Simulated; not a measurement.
# ZnS (NiAs type): from bands to localised orbitals, part 3 of 3

Aim: build maximally localised Wannier functions for ZnS (NiAs type) from several sets of trial orbitals, and check spreads and centres, and how well the models interpolate the bands. Plan: PBE, anion s p, 6×6×4; PBE, anion s p, 6×6×2; PBE, anion s p, 12×12×4; PBE, anion p, 6×6×4; PBE, metal d and anion p, 6×6×4; PBE, metal d, 6×6×4; r2SCAN, anion s p, 6×6×4; HSE06, anion s p, 6×6×4; HSE06, anion p, 6×6×4 (level, trial orbitals, Wannier mesh).

Plane waves, PAW. The steps go on from the part before.

## (7) PBE, metal d, 6×6×4

File input.yaml:

```yaml
crystal:
  lattice:
    - [3.5895904813, 0.0, 0.0]
    - [-1.7947952406, 3.108676546, 0.0]
    - [0.0, 0.0, 5.879997321]
  atoms:
    - { symbol: Zn, position: [0.0, 0.0, 0.0] }
    - { symbol: Zn, position: [0.0, 0.0, 0.5] }
    - { symbol: S, position: [0.3333333333, 0.6666666667, 0.25] }
    - { symbol: S, position: [0.6666666667, 0.3333333333, 0.75] }
kpoints:
  mp_grid: { grid: [6, 6, 4] }
  band_path:
    path:
      - [[0.0, 0.0, 0.0], [0.5, 4.701484580513e-17, 0.0], [0.3333333333333, 0.3333333333333, 0.0], [0.0, 0.0, 0.0], [0.0, 0.0, 0.5], [0.5, 4.701484580513e-17, 0.5], [0.3333333333333, 0.3333333333333, 0.5], [0.0, 0.0, 0.5]]
      - [[0.5, 4.701484580513e-17, 0.5], [0.5, 4.701484580513e-17, 0.0]]
      - [[0.3333333333333, 0.3333333333333, 0.5], [0.3333333333333, 0.3333333333333, 0.0]]
    npoints: 10
hamiltonian:
  xc: pbe
scf:
  occupations: { method: fixed }
  n_extra_bands: 6
output:
  forces: false
  stress: false
  eigenvalues: true
  wannier:
    kmesh: [6, 6, 4]
    projections: [{ species: Zn, l: d, shell: 3 }]
    minimise: true
    write_hr: true
    conv_tol: 1.0e-08
    max_iter: 3000
  write_density: true
  write_potential: true
  elf: true
  volumetric_format: npy
```

Started as:

```
$ dft run input.yaml --threads 4 --pin off --max-ram 3686MiB --backend cpu --events-out ev --progress --plain --runs-dir out
```

The program printed:

```text
Warning: RAYON_NUM_THREADS=4 ignored (pool sized by the plan → 4); use --threads N
scf.n_extra_bands = 6 over 18 filled bands (N_el = 36.0): the run solves 24 bands
Engine: dft, aarch64-unknown-linux-gnu
Pseudopotentials: kind: paw
Pseudopotential: Zn, paw, valence charge 12, recommended cutoff 420 eV (normal), Zn.paw
Pseudopotential: S, paw, valence charge 6, recommended cutoff 420 eV (normal), S.paw
Functional definition: PBE
  parameter kappa = 0.804
  parameter beta = 0.06672455060314922
  exchange = pbe_x(kappa = kappa, mu = beta*pi^2/3)
  correlation = pbe_c(beta = beta)
Crystal: 4 atoms, lattice volume = 65.614 Å³
Basis set: ecut = 420 eV, 1285 PW (Γ)
Bands: 24, of which v1, the nominal top of the filled ones, is band 18 counted from 1 (17 counted from 0)
Symmetry: 24 space group operations
Space group: P63/mmc (ITA 194), of the structure as read, at distance tolerance 4.0e-5 Å
k-points: 21 of 144
Non-local potential: Zn, projectors of the file, l = 0: 2, l = 1: 2, l = 2: 3, l = 3: 1
Non-local potential: S, projectors of the file, l = 0: 2, l = 1: 2, l = 2: 2
PAW form: soft (Blöchl's): semilocal exchange-correlation on the pseudo side does not see the compensation charge
PAW one-centre angular grid: Zn, 590 points (default); XC on 64 Gauss nodes
PAW one-centre angular grid: S, 110 points (default); XC on 64 Gauss nodes
Initial density: superposition of atomic densities (neutral atoms: chi_scale 0, normalization atom), corrected by the library's trained network
Initial wavefunctions: pseudopotential atomic-orbital guess
Functional: x = pbe(κ = 0.804, μ = 0.2195149727645171), c = pbe(β = 0.06672455060314922)
SCF iter   1: F=—  HF=-8444.087802 eV  |F-HF|=—  |Δ(HF+E_count)|=         —  Δρ=2.65e-3  dr2=6.78e-3  ethr=1.77e-3  ⟨swp⟩=4.8  Hψ=2014  notcnv=0  defer=82
preconditioner: auto → Resta (q_TF=auto, 2.469 Å⁻¹)  ε∞=6.8  [insulator: Δε(μ)=0.423 eV  Ē_g=11.406 eV  n_scr=22 (ndim 8)  ℏωp=27.5 eV  f_vac=0.000  ε∞_Penn≈6.8]
SCF iter   2: F=—  HF=-8444.086661 eV  |F-HF|=—  |Δ(HF+E_count)|=   1.14e-3  Δρ=1.21e-3  dr2=9.65e-4  ethr=1.88e-5  ⟨swp⟩=2.3  Hψ=1032  notcnv=0  defer=84
SCF iter   3: F=—  HF=-8444.086548 eV  |F-HF|=—  |Δ(HF+E_count)|=   1.13e-4  Δρ=5.88e-4  dr2=2.77e-4  ethr=2.68e-6  ⟨swp⟩=2.0  Hψ=844  notcnv=0  defer=84
SCF iter   4: F=—  HF=-8444.086470 eV  |F-HF|=—  |Δ(HF+E_count)|=   7.81e-5  Δρ=2.31e-4  dr2=3.45e-5  ethr=7.69e-7  ⟨swp⟩=2.0  Hψ=811  notcnv=0  defer=64
SCF iter   5: F=—  HF=-8444.086465 eV  |F-HF|=—  |Δ(HF+E_count)|=   4.88e-6  Δρ=6.35e-5  dr2=2.52e-6  ethr=9.59e-8  ⟨swp⟩=2.1  Hψ=826  notcnv=0  defer=38
SCF iter   6: F=-8444.086465 eV  HF=-8444.086465 eV  |F-HF|=2.01e-8  |Δ(HF+E_count)|=   2.63e-7  Δρ=1.07e-5  dr2=8.46e-8  ethr=2.78e-10  ⟨swp⟩=6.1  Hψ=2314  notcnv=0
SCF 1 converged in 6 iterations: F = -8444.086465 eV  dr2 = 8.46e-8
NSCF: frozen V_eff on 93 k-points
NSCF: frozen V_eff on 25 k-points
the Wannier pass solved 25 of the 144 points of its mesh, and has the states at the others by symmetry: states obtained by the crystal's operations at points that were solved too leave a residual of 2.59e-13 eV (read by the count's bands and the next), within 5.56e-6 eV
SCF converged after 6 iterations
Free energy (F): -8444.086465 eV
Harris-Foulkes:  -8444.086465 eV  (|F-HF|=2.01e-8)
Internal energy: -8444.086465 eV  (E = F + TS)
E sigma→0 (E₀):  -8444.086465 eV
Fermi energy:    8.380961 eV
--- Per-component energies (eV) ---
  E_band       = 91.982537
  E_kinetic    = 476.877500
  E_local      = -3665.539340  (includes V_loc(G=0)·N_el)
  E_nonlocal   = 1291.306066
  E_hartree    = 1540.896166
  E_xc         = -467.907090
  E_vxc        = -278.171455  (∫ρ·V_xc dr)
  E_paw        = -4862.572114  (= ΣΔE_a)
  E_vpaw       = -814.283096  (= ΣTr[D̂ρ^β])
  E_aug_tail   = -0.000750  (compensation charges beyond the density's cutoff)
  E_ewald      = -2757.146901
  E_smearing   = -0.000000  (= −TS)
  E_closure    = 0.000000  (closes the sum)
  Σ components = -8444.086465   (vs F -8444.086465, Δ=0.00e0)
--- Band table (eV; the first three rows and the last of 21) ---
  k-point 0: bands = ["-5.5232", "-3.8442", "1.1854", "1.6522", "1.6522", "1.7417", "2.0322", "2.0322", "2.0455", "2.0455", "2.2539", "2.2539", "3.1831", "7.6646", "7.6646", "7.7634", "8.2760", "8.2760", "9.9576", "12.0297", "14.9863", "14.9863", "16.7580", "16.9170"]
  k-point 1: bands = ["-5.3408", "-4.1887", "1.5470", "1.7110", "1.7110", "1.7892", "1.9948", "1.9948", "2.0564", "2.0564", "2.2062", "2.2062", "3.4230", "6.4260", "7.7778", "7.7778", "8.2099", "8.2099", "11.0509", "12.1467", "14.9472", "14.9472", "16.0277", "16.0277"]
  k-point 2: bands = ["-4.8367", "-4.8367", "1.8356", "1.8356", "1.8556", "1.8556", "1.8556", "1.8556", "2.1210", "2.1210", "2.1210", "2.1210", "4.5749", "4.5749", "8.0176", "8.0176", "8.0176", "8.0176", "12.0704", "12.0704", "15.1736", "15.1736", "15.1736", "15.1736"]
  k-point 20: bands = ["-3.5776", "-3.5776", "1.6797", "1.6797", "1.9063", "1.9063", "1.9337", "1.9337", "2.1424", "2.1424", "2.4592", "2.4592", "3.2600", "3.2600", "4.2422", "4.2422", "7.9843", "7.9843", "12.0879", "12.0879", "12.8619", "12.8619", "16.3308", "16.3308"]
Wannier search: line search 1 of at most 3000: gauge-dependent spread (as the search counts it) 0.2987196 Å², largest recent change 3.9e-2 Å² and fall left 1.6e-5 Å² against conv_tol 1.0e-8 Å², 0 stops escaped
```

It took 4.6 s on 4 threads of Arm Neoverse N1, shared host; peak memory 0.36 GiB.

wannier.win names the bands that the functions span: combinations of 3-18 (counted from 1; 18 are filled). Combinations are drawn from entangled bands, so such a model needn't follow any one band.

The head of wannier.spreads.toml:

```toml
omega_i_ang2 = 8.466673804251549
omega_d_ang2 = 0.00000000000000000012098264297827557
omega_od_ang2 = 0.28551544833226133
omega_total_ang2 = 8.752189252583811
least_projectability = 0.790095729278896
b_vectors_match_mmn = true
n_iter = 63
converged = true
rejected_fitted_steps = 0
```

The functions (centres in Å, on-site energies from the top of the filled bands):

| n | x | y | z | spread (Å²) | on-site (eV) | nearest atoms | distance (Å) |
| --- | --- | --- | --- | --- | --- | --- | --- |
| 1 | 0.000 | 0.000 | 0.000 | 0.826 | -6.444 | Zn1 | 0.00 |
| 2 | 0.000 | 0.000 | 0.000 | 1.207 | -6.445 | Zn1 | 0.00 |
| 3 | 0.000 | 0.000 | 0.000 | 1.207 | -6.445 | Zn1 | 0.00 |
| 4 | 0.000 | 0.000 | 0.000 | 0.568 | -6.336 | Zn1 | 0.00 |
| 5 | 0.000 | 0.000 | 0.000 | 0.568 | -6.336 | Zn1 | 0.00 |
| 6 | 0.000 | 0.000 | 2.940 | 0.826 | -6.444 | Zn2 | 0.00 |
| 7 | 0.000 | 0.000 | 2.940 | 1.207 | -6.445 | Zn2 | 0.00 |
| 8 | 0.000 | 0.000 | 2.940 | 1.207 | -6.445 | Zn2 | 0.00 |
| 9 | 0.000 | 0.000 | 2.940 | 0.568 | -6.336 | Zn2 | 0.00 |
| 10 | 0.000 | 0.000 | 2.940 | 0.568 | -6.336 | Zn2 | 0.00 |

The largest hoppings ⟨m, 0|H|n, R⟩, one of each Hermitian pair (signs follow the phases of the functions):

| m | n | R | distance (Å) | t (eV) |
| --- | --- | --- | --- | --- |
| 6 | 1 | 0 0 1 | 2.94 | -0.125 |
| 1 | 6 | 0 0 0 | 2.94 | -0.125 |
| 7 | 2 | 1 0 0 | 4.64 | 0.061 |
| 2 | 7 | 1 0 -1 | 4.64 | 0.061 |
| 4 | 9 | 0 0 0 | 2.94 | -0.060 |
| 9 | 4 | 0 0 1 | 2.94 | -0.060 |
| 2 | 8 | 1 1 -1 | 4.64 | 0.059 |
| 8 | 2 | 1 1 0 | 4.64 | 0.059 |
| 7 | 3 | 0 1 1 | 4.64 | -0.059 |
| 3 | 7 | 0 1 0 | 4.64 | -0.059 |
| 5 | 10 | 0 0 0 | 2.94 | -0.056 |
| 10 | 5 | 0 0 1 | 2.94 | -0.056 |
| 7 | 5 | 0 0 1 | 2.94 | 0.048 |
| 5 | 7 | 0 0 0 | 2.94 | 0.048 |

Interpolated bands at the corners of the path, eV from the top of the filled bands (the lowest 2 left out):

| point | e3 | e4 | e5 | e6 | e7 | e8 | e9 | e10 |
| --- | --- | --- | --- | --- | --- | --- | --- | --- |
| Γ | -6.64 | -6.35 | -6.35 | -6.34 | -6.34 | -6.13 | -6.13 | -6.09 |
| M | -6.71 | -6.57 | -6.21 | -6.20 | -6.17 | -6.11 | -5.99 | -5.87 |
| K | -6.71 | -6.49 | -6.49 | -6.17 | -6.17 | -6.09 | -6.09 | -6.00 |
| Γ | -6.64 | -6.35 | -6.35 | -6.34 | -6.34 | -6.13 | -6.13 | -6.09 |
| A | -6.53 | -6.53 | -6.53 | -6.53 | -6.26 | -6.26 | -6.26 | -6.26 |
| L | -6.51 | -6.51 | -6.46 | -6.46 | -6.18 | -6.18 | -6.15 | -6.15 |
| H | -6.47 | -6.47 | -6.44 | -6.44 | -6.24 | -6.24 | -5.92 | -5.92 |
| A | -6.53 | -6.53 | -6.53 | -6.53 | -6.26 | -6.26 | -6.26 | -6.26 |
| L | -6.51 | -6.51 | -6.46 | -6.46 | -6.18 | -6.18 | -6.15 | -6.15 |
| M | -6.71 | -6.57 | -6.21 | -6.20 | -6.17 | -6.11 | -5.99 | -5.87 |
| H | -6.47 | -6.47 | -6.44 | -6.44 | -6.24 | -6.24 | -5.92 | -5.92 |
| K | -6.71 | -6.49 | -6.49 | -6.17 | -6.17 | -6.09 | -6.09 | -6.00 |

Along the path each interpolated band stays within 0.22, 0.12, 0.05, 0.07, 0.02, 0.04, 0.01, 0.10, 0.03, 0.04 eV of the nearest computed level, from the lowest band up.

## (8) r2SCAN, anion s p, 6×6×4

Edit input.yaml of step 7 so:

```diff
@@ -19,3 +19,3 @@
 hamiltonian:
-  xc: pbe
+  xc: r2scan
 scf:
@@ -29,3 +29,3 @@
     kmesh: [6, 6, 4]
-    projections: [{ species: Zn, l: d, shell: 3 }]
+    projections: [{ species: S, l: s, shell: 3 }, { species: S, l: p, shell: 3 }]
     minimise: true
@@ -34,5 +34 @@
     max_iter: 3000
-  write_density: true
-  write_potential: true
-  elf: true
-  volumetric_format: npy
```

Started as:

```
$ dft run input.yaml --threads 4 --pin off --max-ram 3686MiB --backend cpu --events-out ev --progress --plain --runs-dir out
```

The program printed, cut to the lines that bear on the results:

```text
Warning: RAYON_NUM_THREADS=4 ignored (pool sized by the plan → 4); use --threads N
scf.n_extra_bands = 6 over 18 filled bands (N_el = 36.0): the run solves 24 bands
[...]
[... 1 set-up line as earlier in the session ...]
Pseudopotential: Zn, paw, valence charge 12, recommended cutoff 500 eV (meta_gga), Zn.paw
Pseudopotential: S, paw, valence charge 6, recommended cutoff 500 eV (meta_gga), S.paw
Functional definition: r2SCAN
[...]
Crystal: 4 atoms, lattice volume = 65.614 Å³
[...]
SCF converged after 7 iterations
Free energy (F): -8465.545695 eV
[...]
E sigma→0 (E₀):  -8465.545695 eV
Fermi energy:    8.132536 eV
[...]
--- Band table (eV; the first three rows and the last of 21) ---
[... band rows left out ...]
[...]
Wannier search: line search 1 of at most 3000: gauge-dependent spread (as the search counts it) 3.2324671 Å², largest recent change 7.9e-1 Å² and fall left 4.5e-3 Å² against conv_tol 1.0e-8 Å², 0 stops escaped
```

It took 7.7 s on 4 threads of Arm Neoverse N1, shared host; peak memory 0.47 GiB.

wannier.win names the bands that the functions span: 1-2, 13-18 (counted from 1; 18 are filled).

The head of wannier.spreads.toml:

```toml
omega_i_ang2 = 19.35764922299211
omega_d_ang2 = 0.040764041834456276
omega_od_ang2 = 1.4641140092876483
omega_total_ang2 = 20.862527274114214
least_projectability = 0.4835775723259768
b_vectors_match_mmn = true
n_iter = 35
converged = true
rejected_fitted_steps = 1
```

The functions (centres in Å, on-site energies from the top of the filled bands):

| n | x | y | z | spread (Å²) | on-site (eV) | nearest atoms | distance (Å) |
| --- | --- | --- | --- | --- | --- | --- | --- |
| 1 | 0.483 | 2.352 | 1.596 | 2.497 | -5.487 | S3 | 0.57 |
| 2 | 2.278 | 0.757 | 4.536 | 2.497 | -5.487 | S4 | 0.57 |
| 3 | 0.000 | 2.072 | 1.083 | 2.939 | -4.480 | S3 | 0.39 |
| 4 | -0.483 | 2.352 | 1.596 | 2.497 | -5.487 | S3 | 0.57 |
| 5 | 0.000 | 1.514 | 1.596 | 2.497 | -5.487 | S3 | 0.57 |
| 6 | 1.795 | 1.036 | 4.023 | 2.939 | -4.480 | S4 | 0.39 |
| 7 | 1.311 | 0.757 | 4.536 | 2.497 | -5.487 | S4 | 0.57 |
| 8 | 1.795 | 1.594 | 4.536 | 2.497 | -5.487 | S4 | 0.57 |

Along the path each interpolated band stays within 0.00, 0.00, 0.03, 0.06, 0.03, 0.04, 0.05, 0.04 eV of the nearest computed level, from the lowest band up.

## (9) HSE06, anion s p, 6×6×4

Edit input.yaml of step 8 so:

```diff
@@ -14,8 +14,12 @@
     path:
-      - [[0.0, 0.0, 0.0], [0.5, 4.701484580513e-17, 0.0], [0.3333333333333, 0.3333333333333, 0.0], [0.0, 0.0, 0.0], [0.0, 0.0, 0.5], [0.5, 4.701484580513e-17, 0.5], [0.3333333333333, 0.3333333333333, 0.5], [0.0, 0.0, 0.5]]
-      - [[0.5, 4.701484580513e-17, 0.5], [0.5, 4.701484580513e-17, 0.0]]
-      - [[0.3333333333333, 0.3333333333333, 0.5], [0.3333333333333, 0.3333333333333, 0.0]]
-    npoints: 10
+      - [0.0, 0.0, 0.0]
+      - [0.5, 0.0, 0.0]
+      - [0.3333333333, 0.3333333333, 0.0]
+      - [0.0, 0.0, 0.5]
+      - [0.5, 0.0, 0.5]
+      - [0.3333333333, 0.3333333333, 0.5]
+      - [0.0, 0.184896, 0.0]
+    npoints: 1
 hamiltonian:
-  xc: r2scan
+  xc: hse06
 scf:
@@ -34 +38,5 @@
     max_iter: 3000
+  write_density: true
+  write_potential: true
+  elf: true
+  volumetric_format: npy
```

Started as:

```
$ dft run input.yaml --threads 4 --pin off --max-ram 3686MiB --backend cpu --events-out ev --progress --plain --runs-dir out
```

The program printed, cut to the lines that bear on the results:

```text
Warning: RAYON_NUM_THREADS=4 ignored (pool sized by the plan → 4); use --threads N
scf.n_extra_bands = 6 over 18 filled bands (N_el = 36.0): the run solves 24 bands
[...]
[... 3 set-up lines as earlier in the session ...]
Functional definition: HSE06
[...]
Free energy (F): -8445.445859 eV
Frozen-core exchange: fock
[...]
E sigma→0 (E₀):  -8445.445859 eV
Fermi energy:    7.725443 eV
[...]
--- Band table (eV; the first three rows and the last of 21) ---
[... band rows left out ...]
[...]
Wannier search: line search 1 of at most 3000: gauge-dependent spread (as the search counts it) 3.3412350 Å², largest recent change 5.3e-1 Å² and fall left 3.4e-3 Å² against conv_tol 1.0e-8 Å², 0 stops escaped
```

Run time: 4.8 min. Hardware: 4 threads of Arm Neoverse N1, shared host; peak memory 1.7 GiB.

wannier.win names the bands that the functions span: 1-2, 13-18 (counted from 1; 18 are filled).

The head of wannier.spreads.toml:

```toml
omega_i_ang2 = 15.206768193266356
omega_d_ang2 = 0.02313027892207215
omega_od_ang2 = 1.437931351029333
omega_total_ang2 = 16.66782982321776
least_projectability = 0.654544065827063
b_vectors_match_mmn = true
n_iter = 42
converged = true
rejected_fitted_steps = 1
```

The functions (centres in Å, on-site energies from the top of the filled bands):

| n | x | y | z | spread (Å²) | on-site (eV) | nearest atoms | distance (Å) |
| --- | --- | --- | --- | --- | --- | --- | --- |
| 1 | 0.000 | 2.072 | 1.057 | 2.341 | -4.896 | S3 | 0.41 |
| 2 | 2.277 | 0.758 | 4.545 | 1.998 | -5.791 | S4 | 0.57 |
| 3 | 0.482 | 2.351 | 1.605 | 1.998 | -5.791 | S3 | 0.57 |
| 4 | -0.482 | 2.351 | 1.605 | 1.998 | -5.791 | S3 | 0.57 |
| 5 | 0.000 | 1.516 | 1.605 | 1.998 | -5.791 | S3 | 0.57 |
| 6 | 1.795 | 1.593 | 4.545 | 1.998 | -5.791 | S4 | 0.57 |
| 7 | 1.313 | 0.758 | 4.545 | 1.998 | -5.791 | S4 | 0.57 |
| 8 | 1.795 | 1.036 | 3.997 | 2.341 | -4.896 | S4 | 0.41 |

## (10) HSE06, anion p, 6×6×4

Edit input.yaml of step 9 so:

```diff
@@ -33,3 +33,3 @@
     kmesh: [6, 6, 4]
-    projections: [{ species: S, l: s, shell: 3 }, { species: S, l: p, shell: 3 }]
+    projections: [{ species: S, l: p, shell: 3 }]
     minimise: true
```

Started as:

```
$ dft run input.yaml --threads 4 --pin off --max-ram 3686MiB --backend cpu --events-out ev --progress --plain --runs-dir out
```

The program printed, cut to the lines that bear on the results:

```text
Warning: RAYON_NUM_THREADS=4 ignored (pool sized by the plan → 4); use --threads N
scf.n_extra_bands = 6 over 18 filled bands (N_el = 36.0): the run solves 24 bands
[...]
[... 4 set-up lines as earlier in the session ...]
[...]
Free energy (F): -8445.445859 eV
Frozen-core exchange: fock
[...]
E sigma→0 (E₀):  -8445.445859 eV
Fermi energy:    7.725443 eV
[...]
--- Band table (eV; the first three rows and the last of 21) ---
[... band rows left out ...]
[...]
Wannier search: line search 1 of at most 3000: gauge-dependent spread (as the search counts it) 0.3798327 Å², largest recent change 2.6e-2 Å² and fall left 1.0e-5 Å² against conv_tol 1.0e-8 Å², 0 stops escaped
```

Wall time 4.8 min (4 threads of Arm Neoverse N1, shared host); peak memory 1.7 GiB.

wannier.win names the bands that the functions span: 13-18 (counted from 1; 18 are filled).

The head of wannier.spreads.toml:

```toml
omega_i_ang2 = 15.996739465793233
omega_d_ang2 = 0.04042664754004582
omega_od_ang2 = 0.3393729877066713
omega_total_ang2 = 16.37653910103995
least_projectability = 0.6628918987900289
b_vectors_match_mmn = true
n_iter = 28
converged = true
rejected_fitted_steps = 1
```

The functions (centres in Å, on-site energies from the top of the filled bands):

| n | x | y | z | spread (Å²) | on-site (eV) | nearest atoms | distance (Å) |
| --- | --- | --- | --- | --- | --- | --- | --- |
| 1 | 0.000 | 2.072 | 1.470 | 2.819 | -2.884 | S3 | 0.00 |
| 2 | -0.112 | 2.197 | 1.470 | 2.685 | -2.894 | S3 | 0.17 |
| 3 | 0.107 | 1.947 | 1.470 | 2.685 | -2.896 | S3 | 0.17 |
| 4 | 1.795 | 1.036 | 4.410 | 2.819 | -2.884 | S4 | 0.00 |
| 5 | 1.683 | 0.911 | 4.410 | 2.685 | -2.894 | S4 | 0.17 |
| 6 | 1.902 | 1.162 | 4.410 | 2.685 | -2.896 | S4 | 0.17 |

## (11) All runs side by side

| run | functions | total spread (Å²) | invariant part (Å²) | mean spread (Å²) | largest miss of a band (eV) | time |
| --- | --- | --- | --- | --- | --- | --- |
| PBE, anion s p, 6×6×4 | 8 | 22.153 | 20.572 | 2.769 | 0.08 | 4.3 s |
| PBE, anion s p, 6×6×2 | 8 | 20.718 | 19.085 | 2.590 | 0.34 | 3.7 s |
| PBE, anion s p, 12×12×4 | 8 | 23.819 | 22.362 | 2.977 | 0.06 | 7.8 s |
| PBE, anion p, 6×6×4 | 6 | 21.624 | 20.932 | 3.604 | 0.08 | 4 s |
| PBE, metal d and anion p, 6×6×4 | 16 | 17.900 | 17.106 | 1.119 | 0.08 | 6.1 s |
| PBE, metal d, 6×6×4 | 10 | 8.752 | 8.467 | 0.875 | 0.22 | 4.6 s |
| r2SCAN, anion s p, 6×6×4 | 8 | 20.863 | 19.358 | 2.608 | 0.06 | 7.7 s |
| HSE06, anion s p, 6×6×4 | 8 | 16.668 | 15.207 | 2.083 | not checked | 4.8 min |
| HSE06, anion p, 6×6×4 | 6 | 16.377 | 15.997 | 2.729 | not checked | 4.8 min |

## (12) Results

This closing draws on all 3 parts.

| quantity | value |
| --- | --- |
| total spread, PBE, anion s p, 6×6×4 | 22.15 Å² over 8 functions |
| total spread, PBE, anion s p, 6×6×2 | 20.72 Å² over 8 functions |
| total spread, PBE, anion s p, 12×12×4 | 23.82 Å² over 8 functions |
| total spread, PBE, anion p, 6×6×4 | 21.62 Å² over 6 functions |
| total spread, PBE, metal d and anion p, 6×6×4 | 17.90 Å² over 16 functions |
| total spread, PBE, metal d, 6×6×4 | 8.75 Å² over 10 functions |
| total spread, r2SCAN, anion s p, 6×6×4 | 20.86 Å² over 8 functions |
| total spread, HSE06, anion s p, 6×6×4 | 16.67 Å² over 8 functions |
| total spread, HSE06, anion p, 6×6×4 | 16.38 Å² over 6 functions |
| centres of the first set | 0.38 to 0.57 Å from the nearest atom |

**Reading.** With PBE, anion s p, 6×6×4 the 8 functions move off the atoms, with a mean spread of 2.77 Å²; 93 % of the total is gauge invariant. The total spread goes from 20.72 Å² on 6×6×2 to 23.82 Å² on 12×12×4: finite differences in k understate it on coarse meshes, while the largest miss of a band goes from 0.34 to 0.06 eV. On one set and mesh the functional gives 22.15 (PBE), 20.86 (r2SCAN), 16.67 (HSE06) Å².
